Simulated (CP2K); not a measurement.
# C2H7NSi (SMILES C=NC[SiH3]): B3LYP/6-31G(d) (spherical functions)

Aim: the energy change on altering one bond length of C2H7NSi at B3LYP/6-31G* (spherical functions), from 2 runs. 

Program for the calculation: CP2K 2026.2.

2 further runs of the same task are left out: 1 that didn't finish, 1 set aside as unsound or not needed. Runs told in other sessions of the task aren't counted.

## 1. Starting point

C2H7NSi has 11 atoms, charge 0, and is taken as a singlet. SMILES: `C=NC[SiH3]`. The shape is that of a PBE0-D4/def2-TZVP optimisation. This is one conformer, not always the lowest.

Bond lengths: C1–N2 1.259 Å, N2–C3 1.436 Å, C3–Si4 1.892 Å, C1–H5 1.089 Å, C1–H6 1.099 Å, C3–H7 1.095 Å, C3–H8 1.102 Å, Si4–H9 1.487 Å, Si4–H10 1.484 Å, Si4–H11 1.488 Å. Some angles: C1–N2–C3 118.6°, N2–C3–Si4 109.5°, N2–C1–H5 119.2°, N2–C1–H6 123.3°, N2–C3–H7 109.0°, N2–C3–H8 113.6°, Si4–C3–H7 106.9°, Si4–C3–H8 109.5°, C3–Si4–H9 109.5°, C3–Si4–H10 110.5°.

## 2. The energy at B3LYP/6-31G(d) (spherical functions)

File run.inp:

```
&GLOBAL
  PROJECT run
  RUN_TYPE ENERGY
  PRINT_LEVEL MEDIUM
&END GLOBAL

&FORCE_EVAL
  METHOD Quickstep
  &DFT
    BASIS_SET_FILE_NAME ./6_31gs.basis
    POTENTIAL_FILE_NAME POTENTIAL
    &QS
      METHOD GAPW
      EPS_DEFAULT 1.0E-10
    &END QS
    &MGRID
      CUTOFF 280
      REL_CUTOFF 50
      NGRIDS 4
    &END MGRID
    &POISSON
      PERIODIC NONE
      POISSON_SOLVER MULTIPOLE
    &END POISSON
    &SCF
      SCF_GUESS ATOMIC
      EPS_SCF 1.0E-07
      MAX_SCF 100
      ADDED_MOS 3
      &DIAGONALIZATION
        ALGORITHM STANDARD
      &END DIAGONALIZATION
      &MIXING
        METHOD DIRECT_P_MIXING
        ALPHA 0.4
      &END MIXING
    &END SCF
    &XC
      &XC_FUNCTIONAL
        &HYB_GGA_XC_B3LYP
        &END HYB_GGA_XC_B3LYP
      &END XC_FUNCTIONAL
      &HF
        FRACTION 0.2
        &SCREENING
          EPS_SCHWARZ 1.0E-10
        &END SCREENING
        &MEMORY
          MAX_MEMORY 1050
        &END MEMORY
      &END HF
    &END XC
    &PRINT
      &MOMENTS
        PERIODIC F
        REFERENCE COM
        MAX_MOMENT 1
      &END MOMENTS
      &MO ON
        ENERGIES T
        OCCUPATION_NUMBERS T
        NDIGITS 6
        &EACH
          QS_SCF 0
        &END EACH
        ADD_LAST NUMERIC
      &END MO
      &LOWDIN ON
      &END LOWDIN
      &HIRSHFELD OFF
      &END HIRSHFELD
    &END PRINT
  &END DFT
  &SUBSYS
    &CELL
      ABC 9.9 12.2 10.3
      PERIODIC NONE
    &END CELL
    &COORD
      SCALED T
      C    0.40593434   0.64160656   0.56008738
      N    0.36965152   0.54683607   0.52650485
      C    0.44031818   0.45420492   0.57937864
      Si   0.54186364   0.38531967   0.44682524
      H    0.35477273   0.71244262   0.51862136
      H    0.48737879   0.65715574   0.63025243
      H    0.36648990   0.39400820   0.61387379
      H    0.50740909   0.47513115   0.66111650
      H    0.64522727   0.46286885   0.39661165
      H    0.45235859   0.35043443   0.33888350
      H    0.61091414   0.28755738   0.50219417
    &END COORD
    &KIND C
      BASIS_SET 6-31Gs
      POTENTIAL ALL
      LEBEDEV_GRID 194
      RADIAL_GRID 100
    &END KIND
    &KIND N
      BASIS_SET 6-31Gs
      POTENTIAL ALL
      LEBEDEV_GRID 194
      RADIAL_GRID 100
    &END KIND
    &KIND Si
      BASIS_SET 6-31Gs
      POTENTIAL ALL
      LEBEDEV_GRID 194
      RADIAL_GRID 100
    &END KIND
    &KIND H
      BASIS_SET 6-31Gs
      POTENTIAL ALL
      LEBEDEV_GRID 194
      RADIAL_GRID 100
    &END KIND
  &END SUBSYS
&END FORCE_EVAL
```

Started as:

```
$ OMP_NUM_THREADS=1 cp2k.psmp run.inp > run.out
```

What it wrote, shortened:

```text
CP2K| version string:                                       CP2K version 2026.2
[...]
 GLOBAL| Method name                                                        CP2K
[...]
 GLOBAL| Run type                                                         ENERGY
[...]
 DFT| Spin restricted Kohn-Sham (RKS) calculation                            RKS
 DFT| Multiplicity                                                             1
[...]
 DFT| Charge                                                                   0
[...]
 FUNCTIONAL| HYB_GGA_XC_B3LYP:
[...]
 QS| Method:                                                                GAPW
[...]
 QS| Density cutoff [a.u.]:                                                140.0
[...]
 QS| Relative density cutoff [a.u.]:                                        25.0
[...]
                             - Atoms:                                         11
[...]
                             - Spherical basis functions:                     74
[...]
 Number of electrons:                                                         40
[...]
     1 P_Mix/Diag. 0.40E+00    4.5     0.51252259      -425.2300315041 -4.25E+02
[...]
    15 DIIS/Diag.  0.18E-06    1.4     0.00000008      -424.6283945276 -5.68E-13
  *** SCF run converged in    15 steps ***
[...]
  Overlap energy of the core charge distribution:               0.00000578692317
  Self energy of the core charge distribution:               -241.55879493810028
  Core Hamiltonian energy:                                   -180.28370249014526
  Hartree energy:                                              78.28922891257521
  Exchange-correlation energy:                                -11.89937738103969
  Hartree-Fock Exchange energy:                                -7.95956047415021
[...]
                     Mulliken Population Analysis
 #  Atom  Element  Kind  Atomic population                           Net charge
       1     C        1          6.147815                             -0.147815
       2     N        2          7.245270                             -0.245270
       3     C        1          6.352849                             -0.352849
       4     Si       3         13.634820                              0.365180
       5     H        4          0.850466                              0.149534
       6     H        4          0.881600                              0.118400
       7     H        4          0.824571                              0.175429
       8     H        4          0.860180                              0.139820
       9     H        4          1.068043                             -0.068043
      10     H        4          1.059522                             -0.059522
      11     H        4          1.074864                             -0.074864
 # Total charge                             40.000000                 -0.000000
[...]
  Dipole moment [Debye]
    X=  0.7325441E+00 Y=  0.4009162E+00 Z=  0.1199937E+01  Total=      1.4619179
 ENERGY| Total FORCE_EVAL ( QS ) energy [hartree]           -424.628394527553667
[...]
```

Run time: 26 s. Hardware: 1 thread of Arm Neoverse V2, shared host; peak memory 0.66 GiB.

## 3. The distorted shape, same level

File gas.inp:

```
&GLOBAL
 PROJECT gas
 RUN_TYPE ENERGY
 PRINT_LEVEL MEDIUM
&END GLOBAL

&FORCE_EVAL
 METHOD Quickstep
 &DFT
  BASIS_SET_FILE_NAME ./6_31gs.basis
  POTENTIAL_FILE_NAME POTENTIAL
  CHARGE 0
  MULTIPLICITY 1
  &QS
   METHOD GAPW
   EPS_DEFAULT 1.0E-10
  &END QS
  &MGRID
   CUTOFF 280
   REL_CUTOFF 50
   NGRIDS 4
  &END MGRID
  &POISSON
   PERIODIC NONE
   POISSON_SOLVER MULTIPOLE
  &END POISSON
  &SCF
   SCF_GUESS ATOMIC
   EPS_SCF 1.0E-07
   MAX_SCF 150
   ADDED_MOS 10
   &DIAGONALIZATION
    ALGORITHM STANDARD
   &END DIAGONALIZATION
   &MIXING
    METHOD DIRECT_P_MIXING
    ALPHA 0.4
   &END MIXING
  &END SCF
  &XC
   &XC_FUNCTIONAL
    &HYB_GGA_XC_B3LYP
    &END HYB_GGA_XC_B3LYP
   &END XC_FUNCTIONAL
   &HF
    FRACTION 0.2
    &SCREENING
     EPS_SCHWARZ 1.0E-10
     SCREEN_ON_INITIAL_P F
    &END SCREENING
    &INTERACTION_POTENTIAL
     POTENTIAL_TYPE COULOMB
    &END INTERACTION_POTENTIAL
    &MEMORY
     MAX_MEMORY 1050
    &END MEMORY
   &END HF
  &END XC
  &PRINT
   &MOMENTS
    PERIODIC F
    REFERENCE COM
    MAX_MOMENT 1
   &END MOMENTS
   &MO ON
    ENERGIES T
    OCCUPATION_NUMBERS T
    NDIGITS 6
    &EACH
     QS_SCF 0
    &END EACH
    ADD_LAST NUMERIC
   &END MO
   &LOWDIN ON
   &END LOWDIN
   &HIRSHFELD OFF
   &END HIRSHFELD
  &END PRINT
 &END DFT
 &SUBSYS
  &CELL
   ABC [angstrom] 9.9 12.2 10.5
   PERIODIC NONE
  &END CELL
  &COORD
   C     -0.506460     1.933152     0.530701
   N     -0.865660     0.776952     0.184801
   C     -0.166060    -0.353148     0.729401
   Si     0.839240    -1.193548    -0.635899
   H     -1.012960     2.797352     0.103601
   H      0.299840     2.122852     1.253401
   H     -0.896960    -1.087548     1.084701
   H      0.498140    -0.097848     1.571301
   H      1.862540    -0.247448    -1.153099
   H     -0.179800    -1.683000    -1.914500
   H      1.522840    -2.386248    -0.065599
  &END COORD
  &TOPOLOGY
   &CENTER_COORDINATES
   &END CENTER_COORDINATES
  &END TOPOLOGY
  &KIND C
   BASIS_SET 6-31Gs
   POTENTIAL ALL
   LEBEDEV_GRID 194
   RADIAL_GRID 100
  &END KIND
  &KIND N
   BASIS_SET 6-31Gs
   POTENTIAL ALL
   LEBEDEV_GRID 194
   RADIAL_GRID 100
  &END KIND
  &KIND Si
   BASIS_SET 6-31Gs
   POTENTIAL ALL
   LEBEDEV_GRID 194
   RADIAL_GRID 100
  &END KIND
  &KIND H
   BASIS_SET 6-31Gs
   POTENTIAL ALL
   LEBEDEV_GRID 194
   RADIAL_GRID 100
  &END KIND
 &END SUBSYS
&END FORCE_EVAL
```

Started as:

```
$ OMP_NUM_THREADS=1 cp2k.psmp -i gas.inp > gas.out 2>&1
```

What it wrote, shortened:

```text
CP2K| version string:                                       CP2K version 2026.2
[...]
 GLOBAL| Method name                                                        CP2K
[...]
 GLOBAL| Run type                                                         ENERGY
[...]
 DFT| Spin restricted Kohn-Sham (RKS) calculation                            RKS
 DFT| Multiplicity                                                             1
[...]
 DFT| Charge                                                                   0
[...]
 FUNCTIONAL| HYB_GGA_XC_B3LYP:
[...]
 QS| Method:                                                                GAPW
[...]
 QS| Density cutoff [a.u.]:                                                140.0
[...]
 QS| Relative density cutoff [a.u.]:                                        25.0
[...]
                             - Atoms:                                         11
[...]
                             - Spherical basis functions:                     74
[...]
 Number of electrons:                                                         40
[...]
     1 P_Mix/Diag. 0.40E+00    4.7     0.51247781      -425.1720273336 -4.25E+02
[...]
    15 DIIS/Diag.  0.17E-06    1.4     0.00000009      -424.6162475666 -2.84E-13
  *** SCF run converged in    15 steps ***
[...]
  Overlap energy of the core charge distribution:               0.00000575440361
  Self energy of the core charge distribution:               -241.55879493810028
  Core Hamiltonian energy:                                   -180.38458080991819
  Hartree energy:                                              78.38569511732169
  Exchange-correlation energy:                                -11.86488969769960
  Hartree-Fock Exchange energy:                                -7.94886538928430
[...]
  Dipole moment [Debye]
    X=  0.9233790E+00 Y=  0.5466394E+00 Z=  0.1490552E+01  Total=      1.8366242
 ENERGY| Total FORCE_EVAL ( QS ) energy [hartree]           -424.616247566589323
[...]
```

It took 26 s on 1 thread of Arm Neoverse V2, shared host; peak memory 0.66 GiB.

## 4. Summary of results

At B3LYP/6-31G* (spherical functions):

| quantity | value |
| --- | --- |
| first shape: total energy | -424.62839 Eh |
| first shape: dipole moment | 1.46 D |
| first shape: HOMO energy | -6.97 eV |
| first shape: LUMO energy | -0.23 eV |
| first shape: HOMO–LUMO gap | 6.74 eV |
| distorted shape: total energy | -424.61625 Eh |
| distorted shape: dipole moment | 1.84 D |
| distorted shape: HOMO energy | -7.00 eV |
| distorted shape: LUMO energy | -0.27 eV |
| distorted shape: HOMO–LUMO gap | 6.74 eV |
| energy change with the Si4–H10 bond stretched from 1.484 to 1.707 Å | 0.331 eV |

In words: With the Si4–H10 bond stretched from 1.484 to 1.707 Å the energy rises by 0.33 eV (31.9 kJ/mol). The first shape isn't relaxed at this level, so the change isn't measured from a minimum.
